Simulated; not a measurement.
**Lu2PN: how the settings move a single-point run**

Aim: see which settings change the result for Lu2PN, by how much, and at what cost. The cell is built on a prototype (ordering on rocksalt) and needn't be the phase found in nature.

Program: an electronic-structure code. Level of theory: reference: DFT, PBE, plane waves, PAW. These are calculated values, not measurements.

5 further runs of the same task are left out: 1 for a known fault of the program, 4 that didn't finish.

## Step 1: The system as given

Symmetry: P4/mmm, No. 123, tetragonal system. Conventional cell: a = 3.643 Å, b = 3.643 Å, c = 5.196 Å, α = 90.00°, β = 90.00°, γ = 90.00°. N (site symmetry 4/mmm) has 6 Lu at 2.58 to 2.60 Å as nearest neighbours. Lu (site symmetry 4/mmm) is surrounded by 4 P at 2.58 Å and 2 N at 2.60 Å. P (site symmetry 4/mmm) has 6 Lu at 2.58 to 2.60 Å as nearest neighbours. Lu (site symmetry 4/mmm) is surrounded by 4 N at 2.58 Å and 2 P at 2.60 Å.

Coordinates:

```
N Lu P
1.0
     3.64312    0.00000    0.00000
     0.00000    3.64312    0.00000
     0.00000    0.00000    5.19576
N Lu P
1 2 1
Direct
  0.00000 0.00000 0.00000
  0.00000 0.00000 0.50000
  0.50000 0.50000 0.00000
  0.50000 0.50000 0.50000
```

## Step 2: Baseline

The input, input.yaml:

```yaml
crystal:
  lattice:
    - [3.6431189712, 0.0, 0.0]
    - [0.0, 3.6431189712, 0.0]
    - [0.0, 0.0, 5.1957593964]
  atoms:
    - { symbol: "N", position: [0.0, 0.0, 0.0] }
    - { symbol: Lu, position: [0.0, 0.0, 0.5] }
    - { symbol: P, position: [0.5, 0.5, 0.5] }
    - { symbol: Lu, position: [0.5, 0.5, 0.0] }
kpoints:
  mp_grid: { grid: [6, 6, 4] }
hamiltonian:
  xc: pbe
scf:
  occupations: { method: fermi_dirac, width: 0.02 }
  n_extra_bands: 5
output:
  forces: true
  stress: true
  eigenvalues: true
```

Started as:

```sh
$ dft run input.yaml --threads 4 --pin off --max-ram 3686MiB --backend cpu --events-out ev --progress --plain --runs-dir out
```

Output, shortened:

```text
Warning: RAYON_NUM_THREADS=4 ignored (pool sized by the plan → 4); use --threads N
scf.n_extra_bands = 5 over 30 filled bands (N_el = 60.0): the run solves 35 bands
[...]
Pseudopotentials: kind: paw
Pseudopotential: N, paw, valence charge 5, recommended cutoff 420 eV (normal), N.paw
Pseudopotential: Lu, paw, valence charge 25, recommended cutoff 420 eV (normal), Lu.paw
Pseudopotential: P, paw, valence charge 5, recommended cutoff 420 eV (normal), P.paw
Functional definition: PBE
[...]
Crystal: 4 atoms, lattice volume = 68.960 Å³
Basis set: ecut = 420 eV, 1337 PW (Γ), exchange–correlation on 50×50×72 points (8 copies of the dense FFT grid, shifted against one another)
Bands: 35, of which v1, the nominal top of the filled ones, is band 30 counted from 1 (29 counted from 0)
Symmetry: 16 space group operations
Space group: P4/mmm (ITA 123), of the structure as read, at distance tolerance 4.1e-5 Å
k-points: 30 of 144
[...]
SCF iter   1: F=—  HF=-30609.835222 eV  |F-HF|=—  |Δ(HF+E_count)|=         —  Δρ=2.29e-3  dr2=3.96e-3  ethr=1.77e-3  ⟨swp⟩=7.1  Hψ=5146  notcnv=0
[...]
SCF iter   8: F=-30609.830489 eV  HF=-30609.830489 eV  |F-HF|=1.65e-8  |Δ(HF+E_count)|=   4.47e-7  Δρ=9.95e-6  dr2=7.56e-8  ethr=1.67e-10  ⟨swp⟩=9.7  Hψ=7658  notcnv=0
[...]
SCF converged after 8 iterations
Free energy (F): -30609.830489 eV
[...]
E sigma→0 (E₀):  -30609.830081 eV
Entropy (-TS):   -0.000816 eV (-0.204 meV/atom)
Fermi energy:    14.141529 eV
[...]
--- Forces (eV/Å), atoms counted from 1 ---
  atom   1  N     -0.00000000     0.00000000     0.00000000
  atom   2  Lu     0.00000000     0.00000000     0.00000000
  atom   3  P      0.00000000    -0.00000000     0.00000000
  atom   4  Lu     0.00000000    -0.00000000    -0.00000000
[...]
--- Stress (GPa, compression-positive) ---
        1.184723       0.000000      -0.000000
        0.000000       1.184723       0.000000
       -0.000000       0.000000       1.306028
  P = ⅓ Tr σ = 1.2252 GPa (12.252 kbar)
--- Band table (eV; the first three rows and the last of 30) ---
[...]
```

Run time: 1.4 s. Hardware: 4 threads of an Arm CPU, shared host; peak memory 0.4 GiB.

## Step 3: Variant: mixing.beta 0.05

Edit input.yaml of step 2 so:

```diff
@@ -17,2 +17,4 @@
   n_extra_bands: 5
+  mixing: { beta: 0.05 }
+  max_iter: 91
 output:
```

Started as:

```sh
$ dft run input.yaml --threads 4 --pin off --max-ram 3686MiB --backend cpu --events-out ev --progress --plain --runs-dir out
```

Output, shortened:

```text
Warning: RAYON_NUM_THREADS=4 ignored (pool sized by the plan → 4); use --threads N
scf.n_extra_bands = 5 over 30 filled bands (N_el = 60.0): the run solves 35 bands
[...]
[... 5 set-up lines as earlier in the session ...]
[...]
Crystal: 4 atoms, lattice volume = 68.960 Å³
Basis set: ecut = 420 eV, 1337 PW (Γ), exchange–correlation on 50×50×72 points (8 copies of the dense FFT grid, shifted against one another)
Bands: 35, of which v1, the nominal top of the filled ones, is band 30 counted from 1 (29 counted from 0)
[... 2 set-up lines as earlier in the session ...]
k-points: 30 of 144
[...]
SCF iter   1: F=—  HF=-30609.835222 eV  |F-HF|=—  |Δ(HF+E_count)|=         —  Δρ=2.29e-3  dr2=3.96e-3  ethr=1.77e-3  ⟨swp⟩=7.1  Hψ=5146  notcnv=0
[...]
SCF iter  11: F=-30609.830489 eV  HF=-30609.830489 eV  |F-HF|=2.38e-8  |Δ(HF+E_count)|=   1.84e-7  Δρ=6.35e-6  dr2=2.34e-8  ethr=1.67e-10  ⟨swp⟩=9.8  Hψ=7476  notcnv=0
[...]
SCF converged after 11 iterations
Free energy (F): -30609.830489 eV
[...]
E sigma→0 (E₀):  -30609.830081 eV
Entropy (-TS):   -0.000816 eV (-0.204 meV/atom)
Fermi energy:    14.141513 eV
[...]
--- Forces (eV/Å), atoms counted from 1 ---
  atom   1  N     -0.00000000     0.00000000     0.00000000
  atom   2  Lu     0.00000000     0.00000000     0.00000000
  atom   3  P      0.00000000    -0.00000000     0.00000000
  atom   4  Lu    -0.00000000    -0.00000000    -0.00000000
[...]
--- Stress (GPa, compression-positive) ---
        1.184767       0.000000      -0.000000
        0.000000       1.184767       0.000000
       -0.000000       0.000000       1.305625
  P = ⅓ Tr σ = 1.2251 GPa (12.251 kbar)
--- Band table (eV; the first three rows and the last of 30) ---
[...]
```

Run time: 1.5 s. Hardware: 4 threads of an Arm CPU, shared host; peak memory 0.4 GiB.

The changed mixing doesn't alter the result here (within 0.5 meV/atom). Cost: 11 SCF cycles against 8.

## Step 4: Changing settings: ecutwfc 300

Edit input.yaml of step 2 so:

```diff
@@ -21 +21,3 @@
   eigenvalues: true
+basis:
+  ecutwfc: 300
```

Started as:

```sh
$ dft run input.yaml --threads 4 --pin off --max-ram 3686MiB --backend cpu --events-out ev --progress --plain --runs-dir out
```

Output, shortened:

```text
Warning: basis.ecutwfc = 300 eV is below the records' recommended 420 eV, and the density's cutoff is lower with it unless basis.ecutrho_ratio is high enough to keep the records' density cutoff: compare with a run at a higher cutoff
Warning: RAYON_NUM_THREADS=4 ignored (pool sized by the plan → 4); use --threads N
scf.n_extra_bands = 5 over 30 filled bands (N_el = 60.0): the run solves 35 bands
[...]
[... 5 set-up lines as earlier in the session ...]
[...]
Crystal: 4 atoms, lattice volume = 68.960 Å³
Basis set: ecut = 300 eV, 807 PW (Γ), exchange–correlation on 48×48×60 points (8 copies of the dense FFT grid, shifted against one another)
Bands: 35, of which v1, the nominal top of the filled ones, is band 30 counted from 1 (29 counted from 0)
[... 2 set-up lines as earlier in the session ...]
k-points: 30 of 144
[...]
SCF iter   1: F=—  HF=-30609.443156 eV  |F-HF|=—  |Δ(HF+E_count)|=         —  Δρ=6.34e-3  dr2=1.18e-2  ethr=1.77e-3  ⟨swp⟩=6.7  Hψ=3974  notcnv=0
[...]
SCF iter   9: F=-30609.441392 eV  HF=-30609.441392 eV  |F-HF|=4.29e-9  |Δ(HF+E_count)|=   1.34e-8  Δρ=2.71e-6  dr2=7.59e-9  ethr=1.67e-10  ⟨swp⟩=8.4  Hψ=4847  notcnv=0
[...]
SCF converged after 9 iterations
Free energy (F): -30609.441392 eV
[...]
E sigma→0 (E₀):  -30609.440981 eV
Entropy (-TS):   -0.000822 eV (-0.205 meV/atom)
Fermi energy:    14.144735 eV
[...]
--- Forces (eV/Å), atoms counted from 1 ---
  atom   1  N     -0.00000000     0.00000000     0.00000000
  atom   2  Lu     0.00000000     0.00000000     0.00000000
  atom   3  P      0.00000000    -0.00000000     0.00000000
  atom   4  Lu     0.00000000    -0.00000000    -0.00000000
[...]
--- Stress (GPa, compression-positive) ---
        2.194810       0.000000      -0.000000
        0.000000       2.194810       0.000000
       -0.000000       0.000000       2.072308
  P = ⅓ Tr σ = 2.1540 GPa (21.540 kbar)
--- Band table (eV; the first three rows and the last of 30) ---
[...]
```

It took 0.83 s on 4 threads of an Arm CPU, shared host; peak memory 0.36 GiB.

Changing the cutoff moves the energy by +97.3 meV/atom, and the pressure goes from 1.2 to 2.2 GPa. The lower cutoff gives the higher energy: the smaller basis describes the state less well. The log warns that the cutoff is under what these potentials recommend, so the shift is basis error. Cost: 9 SCF cycles against 8, 0.83 s against 1.4 s.

## Step 5: Changed: mp_grid.grid [4, 4, 4]

Edit input.yaml of step 2 so:

```diff
@@ -11,3 +11,3 @@
 kpoints:
-  mp_grid: { grid: [6, 6, 4] }
+  mp_grid: { grid: [4, 4, 4] }
 hamiltonian:
```

Started as:

```sh
$ dft run input.yaml --threads 4 --pin off --max-ram 3686MiB --backend cpu --events-out ev --progress --plain --runs-dir out
```

Output, shortened:

```text
Warning: RAYON_NUM_THREADS=4 ignored (pool sized by the plan → 4); use --threads N
scf.n_extra_bands = 5 over 30 filled bands (N_el = 60.0): the run solves 35 bands
[...]
[... 5 set-up lines as earlier in the session ...]
[...]
Crystal: 4 atoms, lattice volume = 68.960 Å³
Basis set: ecut = 420 eV, 1337 PW (Γ), exchange–correlation on 50×50×72 points (8 copies of the dense FFT grid, shifted against one another)
Bands: 35, of which v1, the nominal top of the filled ones, is band 30 counted from 1 (29 counted from 0)
[... 2 set-up lines as earlier in the session ...]
k-points: 18 of 64
[...]
SCF iter   1: F=—  HF=-30609.810301 eV  |F-HF|=—  |Δ(HF+E_count)|=         —  Δρ=2.88e-3  dr2=4.97e-3  ethr=1.77e-3  ⟨swp⟩=7.3  Hψ=3079  notcnv=0
[...]
SCF iter   9: F=-30609.804661 eV  HF=-30609.804661 eV  |F-HF|=6.32e-9  |Δ(HF+E_count)|=   2.96e-8  Δρ=4.11e-6  dr2=7.87e-9  ethr=1.67e-10  ⟨swp⟩=10.5  Hψ=3784  notcnv=0
[...]
SCF converged after 9 iterations
Free energy (F): -30609.804661 eV
[...]
E sigma→0 (E₀):  -30609.803958 eV
Entropy (-TS):   -0.001406 eV (-0.352 meV/atom)
Fermi energy:    14.141496 eV
[...]
--- Forces (eV/Å), atoms counted from 1 ---
  atom   1  N     -0.00000000     0.00000000     0.00000000
  atom   2  Lu     0.00000000     0.00000000     0.00000000
  atom   3  P      0.00000000    -0.00000000     0.00000000
  atom   4  Lu    -0.00000000    -0.00000000    -0.00000000
[...]
--- Stress (GPa, compression-positive) ---
        0.808012       0.000000      -0.000000
        0.000000       0.808012       0.000000
       -0.000000       0.000000       0.977232
  P = ⅓ Tr σ = 0.8644 GPa (8.644 kbar)
--- Band table (eV; the first three rows and the last of 18) ---
[...]
```

Wall time 0.97 s (4 threads of an Arm CPU, shared host); peak memory 0.38 GiB.

Changing the k-point mesh moves the energy by +6.5 meV/atom, and the pressure goes from 1.2 to 0.9 GPa. The energy is not variational in the mesh, so the sign tells nothing.

## Step 6: Changed: dr2_threshold 1.0e-12

Edit input.yaml of step 2 so:

```diff
@@ -17,2 +17,4 @@
   n_extra_bands: 5
+  convergence: { dr2_threshold: 1.0e-12 }
+  max_iter: 100
 output:
```

Started as:

```sh
$ dft run input.yaml --threads 4 --pin off --max-ram 3686MiB --backend cpu --events-out ev --progress --plain --runs-dir out
```

Output, shortened:

```text
Warning: RAYON_NUM_THREADS=4 ignored (pool sized by the plan → 4); use --threads N
scf.n_extra_bands = 5 over 30 filled bands (N_el = 60.0): the run solves 35 bands
[...]
[... 5 set-up lines as earlier in the session ...]
[...]
Crystal: 4 atoms, lattice volume = 68.960 Å³
Basis set: ecut = 420 eV, 1337 PW (Γ), exchange–correlation on 50×50×72 points (8 copies of the dense FFT grid, shifted against one another)
Bands: 35, of which v1, the nominal top of the filled ones, is band 30 counted from 1 (29 counted from 0)
[... 2 set-up lines as earlier in the session ...]
k-points: 30 of 144
[...]
SCF iter   1: F=—  HF=-30609.835222 eV  |F-HF|=—  |Δ(HF+E_count)|=         —  Δρ=2.29e-3  dr2=3.96e-3  ethr=1.77e-3  ⟨swp⟩=7.1  Hψ=5146  notcnv=0
[...]
SCF iter  15: F=-30609.830489 eV  HF=-30609.830489 eV  |F-HF|=3.64e-12  |Δ(HF+E_count)|=    0.00e0  Δρ=1.36e-8  dr2=6.78e-14  ethr=1.00e-12  ⟨swp⟩=6.9  Hψ=6059  notcnv=0
[...]
SCF converged after 15 iterations
Free energy (F): -30609.830489 eV
[...]
E sigma→0 (E₀):  -30609.830081 eV
Entropy (-TS):   -0.000816 eV (-0.204 meV/atom)
Fermi energy:    14.141541 eV
[...]
--- Forces (eV/Å), atoms counted from 1 ---
  atom   1  N     -0.00000000     0.00000000     0.00000000
  atom   2  Lu     0.00000000     0.00000000     0.00000000
  atom   3  P      0.00000000    -0.00000000     0.00000000
  atom   4  Lu     0.00000000    -0.00000000    -0.00000000
[...]
--- Stress (GPa, compression-positive) ---
        1.184398       0.000000      -0.000000
        0.000000       1.184398       0.000000
       -0.000000       0.000000       1.305676
  P = ⅓ Tr σ = 1.2248 GPa (12.248 kbar)
--- Band table (eV; the first three rows and the last of 30) ---
[...]
```

Run time: 2.1 s. Hardware: 4 threads of an Arm CPU, shared host; peak memory 0.41 GiB.

With the changed convergence setting the energy agrees within 0.5 meV/atom. Cost: 15 SCF cycles against 8, 2.1 s against 1.4 s.

## Step 7: Changed: preconditioner resta

Edit input.yaml of step 2 so:

```diff
@@ -17,2 +17,3 @@
   n_extra_bands: 5
+  mixing: { preconditioner: resta }
 output:
```

Started as:

```sh
$ dft run input.yaml --threads 4 --pin off --max-ram 3686MiB --backend cpu --events-out ev --progress --plain --runs-dir out
```

Output, shortened:

```text
Warning: RAYON_NUM_THREADS=4 ignored (pool sized by the plan → 4); use --threads N
scf.n_extra_bands = 5 over 30 filled bands (N_el = 60.0): the run solves 35 bands
[...]
[... 5 set-up lines as earlier in the session ...]
[...]
Crystal: 4 atoms, lattice volume = 68.960 Å³
Basis set: ecut = 420 eV, 1337 PW (Γ), exchange–correlation on 50×50×72 points (8 copies of the dense FFT grid, shifted against one another)
Bands: 35, of which v1, the nominal top of the filled ones, is band 30 counted from 1 (29 counted from 0)
[... 2 set-up lines as earlier in the session ...]
k-points: 30 of 144
[...]
SCF iter   1: F=—  HF=-30609.835222 eV  |F-HF|=—  |Δ(HF+E_count)|=         —  Δρ=2.29e-3  dr2=3.96e-3  ethr=1.77e-3  ⟨swp⟩=7.1  Hψ=5146  notcnv=0
[...]
SCF iter   8: F=-30609.830489 eV  HF=-30609.830489 eV  |F-HF|=1.65e-8  |Δ(HF+E_count)|=   4.47e-7  Δρ=9.95e-6  dr2=7.56e-8  ethr=1.67e-10  ⟨swp⟩=9.7  Hψ=7658  notcnv=0
[...]
SCF converged after 8 iterations
Free energy (F): -30609.830489 eV
[...]
E sigma→0 (E₀):  -30609.830081 eV
Entropy (-TS):   -0.000816 eV (-0.204 meV/atom)
Fermi energy:    14.141529 eV
[...]
--- Forces (eV/Å), atoms counted from 1 ---
  atom   1  N     -0.00000000     0.00000000     0.00000000
  atom   2  Lu     0.00000000     0.00000000     0.00000000
  atom   3  P      0.00000000    -0.00000000     0.00000000
  atom   4  Lu     0.00000000    -0.00000000    -0.00000000
[...]
--- Stress (GPa, compression-positive) ---
        1.184723       0.000000      -0.000000
        0.000000       1.184723       0.000000
       -0.000000       0.000000       1.306028
  P = ⅓ Tr σ = 1.2252 GPa (12.252 kbar)
--- Band table (eV; the first three rows and the last of 30) ---
[...]
```

It took 1.9 s on 4 threads of an Arm CPU, shared host; peak memory 0.4 GiB.

Energy and cycle count are those of the reference, so the change (mixing) left the result and the number of cycles as they were.

## Step 8: Changing settings: preconditioner kerker

Edit input.yaml of step 2 so:

```diff
@@ -17,2 +17,3 @@
   n_extra_bands: 5
+  mixing: { preconditioner: kerker }
 output:
```

Started as:

```sh
$ dft run input.yaml --threads 4 --pin off --max-ram 3686MiB --backend cpu --events-out ev --progress --plain --runs-dir out
```

Output, shortened:

```text
Warning: RAYON_NUM_THREADS=4 ignored (pool sized by the plan → 4); use --threads N
scf.n_extra_bands = 5 over 30 filled bands (N_el = 60.0): the run solves 35 bands
[...]
[... 5 set-up lines as earlier in the session ...]
[...]
Crystal: 4 atoms, lattice volume = 68.960 Å³
Basis set: ecut = 420 eV, 1337 PW (Γ), exchange–correlation on 50×50×72 points (8 copies of the dense FFT grid, shifted against one another)
Bands: 35, of which v1, the nominal top of the filled ones, is band 30 counted from 1 (29 counted from 0)
[... 2 set-up lines as earlier in the session ...]
k-points: 30 of 144
[...]
SCF iter   1: F=—  HF=-30609.835222 eV  |F-HF|=—  |Δ(HF+E_count)|=         —  Δρ=2.29e-3  dr2=3.96e-3  ethr=1.77e-3  ⟨swp⟩=7.1  Hψ=5146  notcnv=0
[...]
SCF iter  10: F=-30609.830489 eV  HF=-30609.830489 eV  |F-HF|=2.18e-8  |Δ(HF+E_count)|=   5.01e-8  Δρ=4.15e-6  dr2=2.00e-8  ethr=1.67e-10  ⟨swp⟩=10.6  Hψ=6545  notcnv=0
[...]
SCF converged after 10 iterations
Free energy (F): -30609.830489 eV
[...]
E sigma→0 (E₀):  -30609.830081 eV
Entropy (-TS):   -0.000816 eV (-0.204 meV/atom)
Fermi energy:    14.141572 eV
[...]
--- Forces (eV/Å), atoms counted from 1 ---
  atom   1  N     -0.00000000     0.00000000     0.00000000
  atom   2  Lu     0.00000000     0.00000000     0.00000000
  atom   3  P      0.00000000    -0.00000000     0.00000000
  atom   4  Lu    -0.00000000    -0.00000000    -0.00000000
[...]
--- Stress (GPa, compression-positive) ---
        1.184466       0.000000      -0.000000
        0.000000       1.184466       0.000000
       -0.000000       0.000000       1.305417
  P = ⅓ Tr σ = 1.2248 GPa (12.248 kbar)
--- Band table (eV; the first three rows and the last of 30) ---
[...]
```

Run time: 1.6 s. Hardware: 4 threads of an Arm CPU, shared host; peak memory 0.41 GiB.

With the changed mixing the energy agrees within 0.5 meV/atom. Cost: 10 SCF cycles against 8.

## Step 9: All runs together

```csv
run,ending,energy change,pressure (GPa),gap (eV),force (eV/Å),cycles,time
reference,converged,0,1.2,0.00,0.00,8,1.4 s
1: mixing.beta 0.05,converged,0.0 meV/atom,1.2,0.00,0.00,11,1.5 s
2: ecutwfc 300,converged,+97.3 meV/atom,2.2,0.00,0.00,9,0.83 s
"3: mp_grid.grid [4, 4, 4]",converged,+6.5 meV/atom,0.9,0.00,0.00,9,0.97 s
4: dr2_threshold 1.0e-12,converged,0.0 meV/atom,1.2,0.00,0.00,15,2.1 s
5: preconditioner resta,converged,0.0 meV/atom,1.2,0.00,0.00,8,1.9 s
6: preconditioner kerker,converged,0.0 meV/atom,1.2,0.00,0.00,10,1.6 s
```

Residual by cycle in the longest SCF loop of each run; runs are numbered as in the table. The quantity is the density residual dr2, in eV.

```csv
cycle,reference,run 1,run 2,run 3,run 4,run 5,run 6
1,0.00396,0.00396,0.0118,0.00497,0.00396,0.00396,0.00396
2,7.9e-4,0.00315,0.0047,0.00119,7.9e-4,7.9e-4,0.00106
4,4.6e-5,9.9e-4,2.6e-4,4.6e-5,4.6e-5,4.6e-5,8.3e-5
5,8.9e-6,2.3e-4,1.8e-5,9.1e-6,8.9e-6,8.9e-6,2.4e-5
6,3.7e-6,5.4e-5,3.7e-6,2.7e-6,3.7e-6,3.7e-6,8.6e-6
7,7.9e-7,2.0e-5,6.4e-7,5.1e-7,7.9e-7,7.9e-7,2.2e-6
9,-,3.9e-6,7.6e-9,7.9e-9,1.6e-8,-,2.0e-7
10,-,7.4e-7,-,-,2.0e-9,-,2.0e-8
11,-,2.3e-8,-,-,1.2e-10,-,-
12,-,-,-,-,1.7e-11,-,-
14,-,-,-,-,1.0e-12,-,-
15,-,-,-,-,6.8e-14,-,-
```

**Reading.** Of the converged runs whose energies compare with the reference's, «ecutwfc 300» moves the energy most (+97.3 meV/atom). Run 2 ran under the cutoff that the potentials recommend, as the log warns, so basis error is mixed into its values. Of the variants the dearest is «dr2_threshold 1.0e-12» (2.1 s), the cheapest «ecutwfc 300» (0.83 s), on a shared host.
